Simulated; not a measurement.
# RaB2: finding the volume of zero pressure

One table from this session's results is given with a row withheld; the runs are named, their logs left out.

Program: an electronic-structure code. Level of theory: DFT r2SCAN, scalar-relativistic, plane waves, PAW. These are calculated values, not measurements.

2 further runs of the same task are left out: 2 that didn't finish.

## The system as given

The structure is hexagonal, space group P6/mmm (No. 191). The conventional cell has a = 4.497 Å, b = 4.497 Å, c = 4.870 Å, α = 90.00°, β = 90.00°, γ = 120.00°. Ra (site symmetry 6/mmm) has 12 B at 3.56 Å as nearest neighbours. B (site symmetry -6m2) is surrounded by 3 B at 2.60 Å and 6 Ra at 3.56 Å.

Coordinates:

```cif
data_structure
_symmetry_space_group_name_H-M 'P 1'
_symmetry_Int_Tables_number 1
_cell_length_a 4.4974
_cell_length_b 4.4974
_cell_length_c 4.8696
_cell_angle_alpha 90.000
_cell_angle_beta 90.000
_cell_angle_gamma 120.000
_cell_volume 85.30
loop_
_atom_site_label
_atom_site_type_symbol
_atom_site_fract_x
_atom_site_fract_y
_atom_site_fract_z
_atom_site_occupancy
Ra1 Ra 0.00000 0.00000 0.00000 1
B1 B 0.33333 0.66667 0.50000 1
B2 B 0.66667 0.33333 0.50000 1
```

The first run:

input.yaml reads:

```yaml
crystal:
  lattice:
    - [4.4973887769, 0.0, 0.0]
    - [-2.2486943885, 3.8948529315, 0.0]
    - [0.0, 0.0, 4.8696019512]
  atoms:
    - { symbol: Ra, position: [0.0, 0.0, 0.0] }
    - { symbol: B, position: [0.3333333333, 0.6666666667, 0.5] }
    - { symbol: B, position: [0.6666666667, 0.3333333333, 0.5] }
basis:
  ecutwfc: 600
  ecutrho_ratio: 5
kpoints:
  mp_grid: { grid: [6, 6, 4] }
hamiltonian:
  xc: r2scan
scf:
  occupations: { method: gaussian, width: 0.1 }
output:
  forces: true
  stress: true
  eigenvalues: true
relax:
  adjacent_minimum: "off"
  f_tol: 0.03
  max_steps: 40
  cell: { stress_tol: 0.3, fix: [volume] }
```

Command:

```
$ dft run input.yaml --threads 2 --pin off --max-ram 5632MiB --backend cpu --events-out ev --progress --plain --runs-dir out
```

Among the steps run: Coarse mesh, 28.43 Å³/atom; Coarse mesh, 27.01 Å³/atom; Coarse mesh, 25.66 Å³/atom; Coarse mesh, 24.38 Å³/atom; Coarse mesh, 23.16 Å³/atom; Coarse mesh, 22.00 Å³/atom; Coarse mesh, 20.90 Å³/atom; Coarse mesh, 19.86 Å³/atom; Coarse mesh, 18.86 Å³/atom; Coarse mesh, 17.92 Å³/atom; Coarse mesh, 17.02 Å³/atom; Coarse mesh, 16.79 Å³/atom; Fine mesh, 16.79 Å³/atom; Fine mesh, 16.85 Å³/atom; Fine mesh, 16.82 Å³/atom.

One table of the session follows, with a row left open; its other results are not shown here.

It belongs to the step «Pressure against volume». 

| mesh | volume (Å³/atom) | pressure (GPa) |
| --- | --- | --- |
| 6×6×4 | 28.433 | -14.01 |
| 6×6×4 | 27.011 | -14.46 |
| 6×6×4 | 25.661 | -14.51 |
| 6×6×4 | 24.378 | -14.32 |
| 6×6×4 | 23.159 | -13.85 |
| 6×6×4 | 22.001 | -13.10 |
| 6×6×4 | 20.901 | -12.16 |
| 6×6×4 | 19.856 | -10.43 |
| 6×6×4 | 18.863 | -8.10 |
| 6×6×4 | 17.920 | -5.03 |
| 6×6×4 | 17.024 | ? |
| 6×6×4 | 16.788 | -0.02 |
| 15×15×8 | 16.788 | 0.17 |
| 15×15×8 | 16.855 | -0.19 |
| 15×15×8 | 16.819 | 0.00 |

**Question.** Estimate the row for 6×6×4, 17.024.

As computed: pressure (GPa): -1.20. In the column «pressure (GPa)» it lies between 6×6×4, 17.920 (-5.03) and 15×15×8, 16.855 (-0.19).

Cost: 15 timed runs behind this (r2SCAN fixed-volume relaxation; inputs of 3 atoms) took 4.9 to 37 s of wall time each (median 9.7 s), on 2 threads of Arm Neoverse V2. The hosts were shared with other jobs. The program was a development build.
